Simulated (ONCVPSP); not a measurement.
# Cu: an ONCV potential and its near relatives

Aim: generate and test one potential in full, then change a few of its settings and see what happens to hardness, ghosts and transferability.

Method: ONCVPSP 4.0.1, PBE, fully relativistic.

1 further run of the same task is left out (set aside as unsound or not needed).

## (1) The design

The settings as typed:

* element: copper (Cu, Z = 29)
* type: optimised norm-conserving Vanderbilt (ONCV)
* frozen core: [Ne]
* valence charge: 19
* reference configuration: 3s2 3p6 3d10 4s1
* partial waves: 3s+4s: rc 1.25 bohr, ncon 4, nbas 8, qcut 8.4 1/bohr, 2 projectors; 3p: rc 1.10 bohr, ncon 3, nbas 6, qcut 13.4 1/bohr, 2 projectors, debl 0.5 Ha; 3d: rc 0.80 bohr, ncon 3, nbas 7, qcut 10.9 1/bohr, 2 projectors, debl 0.9 Ha
* local potential: polynomial inside 0.70 bohr (lpopt 5, dvloc0 4 Ha)
* core correction: polynomial model core, fcfact 0.15

## (2) The first potential

Contents of Cu.dat:

```
# ATOM AND REFERENCE CONFIGURATION
# atsym  z   nc   nv     iexc    psfile
  Cu 29.00    3    4        4      upf
#
#   n    l    f
    1    0    2.00
    2    0    2.00
    2    1    6.00
    3    0    2.00
    3    1    6.00
    3    2   10.00
    4    0    1.00
#
# PSEUDOPOTENTIAL AND OPTIMIZATION
# lmax
    2
#
#   l,   rc,      ep,       ncon, nbas, qcut
    0    1.25    0.00    4    8    8.40
    1    1.10    0.00    3    6   13.40
    2    0.80    0.00    3    7   10.90
#
# LOCAL POTENTIAL
# lloc, lpopt,  rc(5),   dvloc0
    4    5    0.70    4.00
#
# VANDERBILT-KLEINMAN-BYLANDER PROJECTORs
# l, nproj, debl
    0    2    2.20
    1    2    0.50
    2    2    0.90
#
# MODEL CORE CHARGE
# icmod, fcfact, rcfact
    1    0.15    0.00
#
# LOG DERIVATIVE ANALYSIS
# epsh1, epsh2, depsh
   -6.00    5.00    0.04
#
# OUTPUT GRID
# rlmax, drl
    6.00    0.01
#
# TEST CONFIGURATIONS
# ncnf
    4
# nvcnf
#   n    l    f
    4
    3    0    2.00
    3    1    6.00
    3    2   10.00
    4    0    0.00
#
    4
    3    0    2.00
    3    1    6.00
    3    2    9.00
    4    0    0.00
#
    4
    3    0    2.00
    3    1    6.00
    3    2    8.00
    4    0    0.00
#
    4
    3    0    2.00
    3    1    6.00
    3    2    7.00
    4    0    0.00
#
```

Launch:

```
oncvpspr.x < Cu.dat > Cu.out
```

The output, Cu.out (without the consistency checks and plot data):

```text
ONCVPSP  (Optimized Norm-Conservinng Vanderbilt PSeudopotential)
relativistic version 4.0.1

#   n    l    f        energy (Ha)
    1    0    2.00    -3.2519160D+02
    2    0    2.00    -3.9031786D+01
    2    1    6.00    -3.3438077D+01    -3.4191300D+01
    3    0    2.00    -4.2141460D+00
    3    1    6.00    -2.6194913D+00    -2.7143233D+00
    3    2   10.00    -1.8126036D-01    -1.9118204D-01
    4    0    1.00    -1.6941213D-01

Reference configufation results
  iterations    32
  all-electron total energy (Ha)   -1.65490175D+03

Begin loop to  construct optimized pseudo wave functions
and semi-local pseudopoentials for all angular momenta

Calculating optimized projector #   1

 for l=   0

    Fraction of norm inside rc  0.959198
    Optimizing pswf for qcut=   8.40 a_B^-1,  ecut=  35.29 Ha
    Residual kinetic energy error=  3.02D-05 Ha

    Energy error per electron        Cutoff
         Ha          eV             Ha
         0.01000     0.27211       12.23
         0.00100     0.02721       17.91
         0.00010     0.00272       30.98
         0.00001     0.00027       77.60

Calculating optimized projector #   2

 for l=   0

    Fraction of norm inside rc  0.035672
    Optimizing pswf for qcut=   8.40 a_B^-1,  ecut=  35.29 Ha
    Residual kinetic energy error=  2.55D-05 Ha

    Energy error per electron        Cutoff
         Ha          eV             Ha
         0.01000     0.27211        8.65
         0.00100     0.02721       13.33
         0.00010     0.00272       29.99
         0.00001     0.00027       52.74

WARNING wellstate: negative energy specified for n= 4 l=  1
WARNING scattering state with energy  0.25000000
WARNING will be used for the first projector

   Wellstate for l =  1  n =  4 kap= -2
     eigenvalue =   0.2500
     asymptotic potential =   0.7500
     half-point radius =  3.4961

Calculating optimized projector #   1

 for l=   1

    Fraction of norm inside rc  0.872220
    Optimizing pswf for qcut=  13.40 a_B^-1,  ecut=  89.75 Ha
    Residual kinetic energy error=  5.60D-08 Ha

    Energy error per electron        Cutoff
         Ha          eV             Ha
         0.01000     0.27211       36.12
         0.00100     0.02721       45.94
         0.00010     0.00272       54.56
         0.00001     0.00027       61.47

Calculating optimized projector #   2

 for l=   1

    Fraction of norm inside rc  0.035132
    Optimizing pswf for qcut=  13.40 a_B^-1,  ecut=  89.75 Ha
    Residual kinetic energy error=  6.17D-09 Ha

    Energy error per electron        Cutoff
         Ha          eV             Ha
         0.01000     0.27211       25.67
         0.00100     0.02721       36.55
         0.00010     0.00272       46.19
         0.00001     0.00027       54.43

   Wellstate for l =  1  n =  4 kap=  1
     eigenvalue =  -2.2143

Calculating optimized projector #   1

 for l=   1

    Fraction of norm inside rc  0.880070
    Optimizing pswf for qcut=  13.40 a_B^-1,  ecut=  89.75 Ha
    Residual kinetic energy error=  4.12D-08 Ha

    Energy error per electron        Cutoff
         Ha          eV             Ha
         0.01000     0.27211       37.20
         0.00100     0.02721       47.46
         0.00010     0.00272       56.36
         0.00001     0.00027       63.85

Calculating optimized projector #   2

 for l=   1

    Fraction of norm inside rc  0.034733
    Optimizing pswf for qcut=  13.40 a_B^-1,  ecut=  89.75 Ha
    Residual kinetic energy error=  4.64D-09 Ha

    Energy error per electron        Cutoff
         Ha          eV             Ha
         0.01000     0.27211       26.38
         0.00100     0.02721       37.65
         0.00010     0.00272       47.73
         0.00001     0.00027       56.30

   Wellstate for l =  2  n =  4 kap= -3
     eigenvalue =   0.7187
     asymptotic potential =   1.2187
     half-point radius =  3.9307

Calculating optimized projector #   1

 for l=   2

    Fraction of norm inside rc  0.449041
    Optimizing pswf for qcut=  10.89 a_B^-1,  ecut=  59.31 Ha
    Residual kinetic energy error=  5.85D-02 Ha

    Energy error per electron        Cutoff
         Ha          eV             Ha
         0.01000     0.27211      186.95
         0.00100     0.02721      384.97

Calculating optimized projector #   2

 for l=   2

    Fraction of norm inside rc  0.062792
    Optimizing pswf for qcut=  10.89 a_B^-1,  ecut=  59.31 Ha
    Residual kinetic energy error=  1.04D-02 Ha

    Energy error per electron        Cutoff
         Ha          eV             Ha
         0.01000     0.27211       59.66
         0.00100     0.02721      185.57
         0.00010     0.00272      498.84

   Wellstate for l =  2  n =  4 kap=  2
     eigenvalue =   0.7088

Calculating optimized projector #   1

 for l=   2

    Fraction of norm inside rc  0.455132
    Optimizing pswf for qcut=  10.89 a_B^-1,  ecut=  59.31 Ha
    Residual kinetic energy error=  6.02D-02 Ha

    Energy error per electron        Cutoff
         Ha          eV             Ha
         0.01000     0.27211      190.46
         0.00100     0.02721      386.64

Calculating optimized projector #   2

 for l=   2

    Fraction of norm inside rc  0.062035
    Optimizing pswf for qcut=  10.89 a_B^-1,  ecut=  59.31 Ha
    Residual kinetic energy error=  1.05D-02 Ha

    Energy error per electron        Cutoff
         Ha          eV             Ha
         0.01000     0.27211       59.71
         0.00100     0.02721      185.69
         0.00010     0.00272      498.99

Construct Vanderbilt / Kleinmman-Bylander projectors

B matrix Hermiticity error, ll=  0  kap= -1
   1   2    4.1810D-04

  Orthonormal projector coefficients  1.5872E+01  2.5193E+00

B matrix Hermiticity error, ll=  1  kap= -2
   1   2    3.2666D-04

  Orthonormal projector coefficients  7.3948E+00  9.7987E-01

B matrix Hermiticity error, ll=  1  kap=  1
   1   2    3.3965D-04

  Orthonormal projector coefficients  7.1287E+00  9.1949E-01

B matrix Hermiticity error, ll=  2  kap= -3
   1   2    1.0069D-04

  Orthonormal projector coefficients -1.1608E+02 -1.0242E+01

B matrix Hermiticity error, ll=  2  kap=  2
   1   2    1.0198D-04

  Orthonormal projector coefficients -1.1474E+02 -1.0306E+01

 Orthonormal scalar projector coefficients, l =  1
  7.3052E+00  9.6032E-01  2.9274E-04  4.6341E-05

 Orthonormal spin-orbit projector coefficients, l =  1
  2.3492E-01 -4.2113E-02  2.6317E-02 -1.4621E-03

 Orthonormal scalar projector coefficients, l =  2
 -1.1554E+02 -1.0267E+01 -5.8690E-04 -1.0380E-06

 Orthonormal spin-orbit projector coefficients, l =  2
 -6.0762E-01  7.3219E-02  2.6840E-02 -2.6899E-04

Model core correction analysis
  based on d2Exc/dn_idn_j

d2excae - all-electron derivatives

   -3.228161D-02   -2.974779D-02   -2.009996D-02   -8.386902D-04
   -2.978865D-02   -2.856090D-02   -1.950503D-02   -7.595006D-04
   -2.030713D-02   -1.970471D-02   -1.585026D-02   -5.301087D-04
   -9.864024D-04   -9.416742D-04   -7.319317D-04   -4.865402D-05

d2excps - pseudofunction derivatives with no core correction

   -5.485386D-02   -4.079465D-02   -2.831201D-02   -1.829104D-03
   -4.085367D-02   -3.876782D-02   -2.865341D-02   -1.041735D-03
   -2.860248D-02   -2.893285D-02   -2.252312D-02   -7.032100D-04
   -2.036404D-03   -1.296952D-03   -9.859436D-04   -1.045355D-04

rms 2nd derivative error    8.696878E-03

Polynomial model core charge

d2excps - pseudofunction derivatives with core correction

   -3.883770D-02   -3.676433D-02   -2.724361D-02   -1.005527D-03
   -3.682146D-02   -3.696957D-02   -2.802274D-02   -8.379271D-04
   -2.753347D-02   -2.830215D-02   -2.228843D-02   -6.474380D-04
   -1.212448D-03   -1.093133D-03   -9.301670D-04   -6.230257D-05

rms 2nd derivative error    5.610874E-03

Pseudoatom total energy -196.826217

Diagnostic tests using Vanderbilt-Kleinman-Bylander pseudopotentials
  relativistic with J = L +/- 1/2 projectors

   l  kap   rcore       rmatch      e in        delta e    norm test   slope test

   0  -1   1.2513936   1.2893886  -4.2141460   0.0000076   1.0002375   1.0002159
   0  -1   1.2513936   1.2893886  -0.1694121   0.0000046   1.0000425   1.0000339

   1  -2   1.1036626   1.1371722  -2.6194913  -0.0000060   1.0001929   1.0002204
   1   1   1.1036626   1.1371722  -2.7143233   0.0000091   1.0002042   1.0002084
   1  -2   1.1036626   1.1371722   0.2500000   0.0000667   1.0004136   1.0004136
   1   1   1.1036626   1.1371722   0.2431868   0.0000777   1.0004149   1.0004149

   2  -3   0.8037914   0.8281963  -0.1812604  -0.0009538   0.9998172   0.9978859
   2   2   0.8037914   0.8281963  -0.1911820  -0.0007859   0.9998937   0.9977270
   2  -3   0.8037914   0.8281963   0.7187396  -0.0019520   1.0003264   1.0003264
   2   2   0.8037914   0.8281963   0.7171560  -0.0019239   1.0003296   1.0003296

Diagnostic tests using Vanderbilt-Kleinman-Bylander pseudopotentials
  relativistic with scalar and spin-orbit non-local projectors

   l  kap   rcore       rmatch      e in        delta e    norm test   slope test

   0  -1   1.2513936   1.2893886  -4.2141460   0.0000076   1.0002375   1.0002159
   0  -1   1.2513936   1.2893886  -0.1694121   0.0000046   1.0000425   1.0000339

   1  -2   1.1036626   1.1371722  -2.6194913  -0.0000340   1.0001939   1.0002135
   1   1   1.1036626   1.1371722  -2.7143233  -0.0000186   1.0002050   1.0002018
   1  -2   1.1036626   1.1371722   0.2500000   0.0000544   1.0004095   1.0004095
   1   1   1.1036626   1.1371722   0.2431868   0.0000674   1.0004110   1.0004110

   2  -3   0.8037914   0.8281963  -0.1812604  -0.0009503   0.9998188   0.9978951
   2   2   0.8037914   0.8281963  -0.1911820  -0.0007907   0.9998920   0.9977150
   2  -3   0.8037914   0.8281963   0.7187396  -0.0019458   1.0003268   1.0003268
   2   2   0.8037914   0.8281963   0.7171560  -0.0019332   1.0003289   1.0003289

Ghost test for J = L + 1/2

 Testing for bound ghosts
   n   l    E NL Schr. Eq   E Basis Diag.   E Cutoff

   1   0       -4.214138       -4.214132    168.80
   2   0       -0.169408        0.000367    168.80

   2   1       -2.619497       -2.619391    127.63

   3   2       -0.182214       -0.109833    398.44

 Testing for highly-localized positive-energy ghosts
       l    <radius>/rc     E Basis Diag.   E Cutoff

       2        0.326761      190.383952    398.44  WARNING - GHOST(+)

Ghost test for J = L - 1/2

 Testing for bound ghosts
   n   l    E NL Schr. Eq   E Basis Diag.   E Cutoff

   1   0       -4.214138       -4.214132    168.80
   2   0       -0.169408        0.000367    168.80

   2   1       -2.714314       -2.714224    127.63

   3   2       -0.191968       -0.121586    398.44

 Testing for highly-localized positive-energy ghosts
       l    <radius>/rc     E Basis Diag.   E Cutoff

       2        0.340448      190.826514    398.44  WARNING - GHOST(+)

Test configuration 0

   n   l kap    f        eae           eps        diff
   1   0  -1  2.0000 -325.19160415
   2   0  -1  2.0000  -39.03178581
   2   1  -2  4.0000  -33.43807701
   2   1   1  2.0000  -34.19129961
   3   0  -1  2.0000   -4.21414598   -4.21413838    7.61E-06
   3   1  -2  4.0000   -2.61949127   -2.61949725   -5.98E-06
   3   1   1  2.0000   -2.71432327   -2.71431422    9.05E-06
   3   2  -3  6.0000   -0.18126036   -0.18221413   -9.54E-04
   3   2   2  4.0000   -0.19118204   -0.19196796   -7.86E-04
   4   0  -1  1.0000   -0.16941213   -0.16940756    4.57E-06

    Total energies and differences
      AE_ref= -1.65490175E+03  AE_tst= -1.65490175E+03  dif=  0.00E+00
      PS_ref= -1.96826217E+02  PS_tst= -1.96826217E+02  dif=  2.98E-12
      PSP excitation error= -2.98E-12

Test configuration 1

   n   l kap    f        eae           eps        diff
   1   0  -1  2.0000 -325.50908220
   2   0  -1  2.0000  -39.33946007
   2   1  -2  4.0000  -33.74655174
   2   1   1  2.0000  -34.49987238
   3   0  -1  2.0000   -4.53081605   -4.53078278    3.33E-05
   3   1  -2  4.0000   -2.93744643   -2.93739962    4.68E-05
   3   1   1  2.0000   -3.03195818   -3.03193619    2.20E-05
   3   2  -3  6.0000   -0.49794900   -0.49914378   -1.19E-03
   3   2   2  4.0000   -0.50798003   -0.50901526   -1.04E-03
   4   0  -1  0.0000   -0.43700004   -0.43700004    0.00E+00

    Total energies and differences
      AE_ref= -1.65490175E+03  AE_tst= -1.65460222E+03  dif=  3.00E-01
      PS_ref= -1.96826217E+02  PS_tst= -1.96526741E+02  dif=  2.99E-01
      PSP excitation error=  5.81E-05

Test configuration 2

   n   l kap    f        eae           eps        diff
   1   0  -1  2.0000 -326.13458332
   2   0  -1  2.0000  -39.97739873
   2   1  -2  4.0000  -34.38313064
   2   1   1  2.0000  -35.13629560
   3   0  -1  2.0000   -5.15414111   -5.15557141   -1.43E-03
   3   1  -2  4.0000   -3.55529871   -3.55647249   -1.17E-03
   3   1   1  2.0000   -3.65091150   -3.65208459   -1.17E-03
   3   2  -3  5.4000   -1.08433512   -1.08636112   -2.03E-03
   3   2   2  3.6000   -1.09536238   -1.09721154   -1.85E-03
   4   0  -1  0.0000   -0.82109860   -0.82109860    0.00E+00

    Total energies and differences
      AE_ref= -1.65490175E+03  AE_tst= -1.65381824E+03  dif=  1.08E+00
      PS_ref= -1.96826217E+02  PS_tst= -1.95741186E+02  dif=  1.09E+00
      PSP excitation error= -1.52E-03

Test configuration 3

psatom_r: WARNING lschvkbb convergence error n,l,kap,iter=   3   2  -3

ea(ii),et,emin,emax -1.822141E-01 -2.004355E-01 -2.004355E-01 -2.004355E-01

psatom_r: WARNING lschvkbb convergence error n,l,kap,iter=   1   0  -1

ea(ii),et,emin,emax -4.239322E+00 -3.815390E+00 -3.815390E+00 -3.815390E+00

psatom_r: WARNING lschvkbb convergence error n,l,kap,iter=   2   1  -2

ea(ii),et,emin,emax -2.643832E+00 -2.379449E+00 -2.379449E+00 -2.379449E+00

psatom_r: WARNING lschvkbb convergence error n,l,kap,iter=   3   2  -3

ea(ii),et,emin,emax -1.822141E-01 -2.004355E-01 -2.004355E-01 -2.004355E-01

psatom_r: WARNING lschvkbb convergence error n,l,kap,iter=   2   0  -1

ea(ii),et,emin,emax -1.801597E-01 -1.621437E-01 -1.621437E-01 -1.621437E-01
run_config_r: WARNING for fully non-local PS atom,
 WARNING no output for configuration 4

Test configuration 4

psatom_r: WARNING lschvkbb convergence error n,l,kap,iter=   3   2  -3

ea(ii),et,emin,emax -1.822141E-01 -2.004355E-01 -2.004355E-01 -2.004355E-01

psatom_r: WARNING lschvkbb convergence error n,l,kap,iter=   1   0  -1

ea(ii),et,emin,emax -4.249848E+00 -3.824863E+00 -3.824863E+00 -3.824863E+00

psatom_r: WARNING lschvkbb convergence error n,l,kap,iter=   2   1  -2

ea(ii),et,emin,emax -2.653951E+00 -2.388556E+00 -2.388556E+00 -2.388556E+00

psatom_r: WARNING lschvkbb convergence error n,l,kap,iter=   3   2  -3

ea(ii),et,emin,emax -1.822141E-01 -2.004355E-01 -2.004355E-01 -2.004355E-01

psatom_r: WARNING lschvkbb convergence error n,l,kap,iter=   2   0  -1

ea(ii),et,emin,emax -1.841362E-01 -1.657226E-01 -1.657226E-01 -1.657226E-01
run_config_r: WARNING for fully non-local PS atom,
 WARNING no output for configuration 5
```

It took 5.7 s on 1 thread, shared host.

The projector energies used in the p channel were -2.619, 0.250 Ha (j = l + 1/2); the program set a typed value aside.

Densities times 4π (e/bohr³); a dash where the program caps the true core:

| r (bohr) | pseudo valence | true core | model core |
| --- | --- | --- | --- |
| 0.062 | 23.02 | – | 377.2 |
| 0.188 | 39.11 | – | 295.3 |
| 0.312 | 68.67 | 151.9 | 116.2 |
| 0.438 | 85.17 | 16.84 | 16.84 |
| 0.562 | 74.18 | 1.785 | 1.785 |
| 0.688 | 46.07 | 0.1774 | 0.1774 |
| 0.812 | 26.58 | 0.01817 | 0.01817 |
| 0.938 | 15.47 | 0.001811 | 0.001811 |
| 1.062 | 9.039 | 0.0001906 | 0.0001906 |
| 1.188 | 5.333 | 1.96e-05 | 1.96e-05 |
| 1.312 | 3.278 | 2.128e-06 | 2.128e-06 |
| 1.438 | 2.082 | 2.384e-07 | 2.384e-07 |
| 1.562 | 1.386 | 0 | 0 |

## (3) The configuration tests of the same run

2 tests gave no usable energy difference (3s2 3p6 3d8 4s0; 3s2 3p6 3d7 4s0).

Energies count from the reference configuration 3s2 3p6 3d10 4s1; the error is all-electron less pseudo.

| valence configuration | charge | ΔE all-electron (eV) | error AE − PS (meV) |
| --- | --- | --- | --- |
| 3s2 3p6 3d10 4s0 | +1 | 8.151 | +1.6 |
| 3s2 3p6 3d9 4s0 | +2 | 29.484 | -41 |

## (4) Logarithmic derivatives

Taken from the files of the generation run. The phase is arctan(r·R′/R) of the radial function R, unwrapped, with energies in Ha. A pole is an energy at which the radial function vanishes at the test radius. The pseudo phase is shifted by a multiple of π to meet the all-electron one at the reference energy. Levels narrower than the energy grid can be missing from the poles. The last column is the largest difference on the grid between −0.5 and +0.5 Ha.

```tsv
channel	radius (bohr)	reference (Ha)	poles AE	poles PS	window around the reference with phases within 0.05 rad (Ha)	largest difference near zero (rad)
s	1.27	-0.17	-3.68	-3.68	the whole range	0.000
p3/2	1.12	-2.62	-1.27	-1.27	the whole range	0.000
p1/2	1.12	-2.71	-1.42	-1.42	the whole range	0.000
d5/2	0.81	-0.18	4.42	4.41	the whole range	0.001
d3/2	0.81	-0.19	4.37	4.37	the whole range	0.001
```

Phases (rad) along the scan:

| E (Ha) | d5/2 AE | d5/2 PS | d3/2 AE | d3/2 PS |
| --- | --- | --- | --- | --- |
| -5.96 | 0.930 | 0.930 | 0.929 | 0.929 |
| -5.40 | 0.865 | 0.864 | 0.864 | 0.863 |
| -4.84 | 0.782 | 0.782 | 0.780 | 0.780 |
| -4.28 | 0.675 | 0.674 | 0.673 | 0.672 |
| -3.72 | 0.534 | 0.533 | 0.530 | 0.530 |
| -3.16 | 0.347 | 0.346 | 0.342 | 0.342 |
| -2.60 | 0.108 | 0.107 | 0.102 | 0.101 |
| -2.04 | -0.173 | -0.173 | -0.181 | -0.182 |
| -1.48 | -0.460 | -0.461 | -0.468 | -0.469 |
| -0.92 | -0.714 | -0.715 | -0.722 | -0.722 |
| -0.36 | -0.917 | -0.917 | -0.923 | -0.924 |
| 0.20 | -1.072 | -1.072 | -1.077 | -1.078 |
| 0.76 | -1.190 | -1.191 | -1.195 | -1.195 |
| 1.32 | -1.282 | -1.283 | -1.286 | -1.287 |
| 1.88 | -1.356 | -1.356 | -1.360 | -1.360 |
| 2.44 | -1.417 | -1.417 | -1.420 | -1.420 |
| 3.00 | -1.468 | -1.468 | -1.471 | -1.471 |
| 3.56 | -1.512 | -1.512 | -1.515 | -1.515 |
| 4.12 | -1.551 | -1.552 | -1.554 | -1.554 |
| 4.68 | -1.587 | -1.588 | -1.590 | -1.591 |

(Part 1 of 2 ends here.)
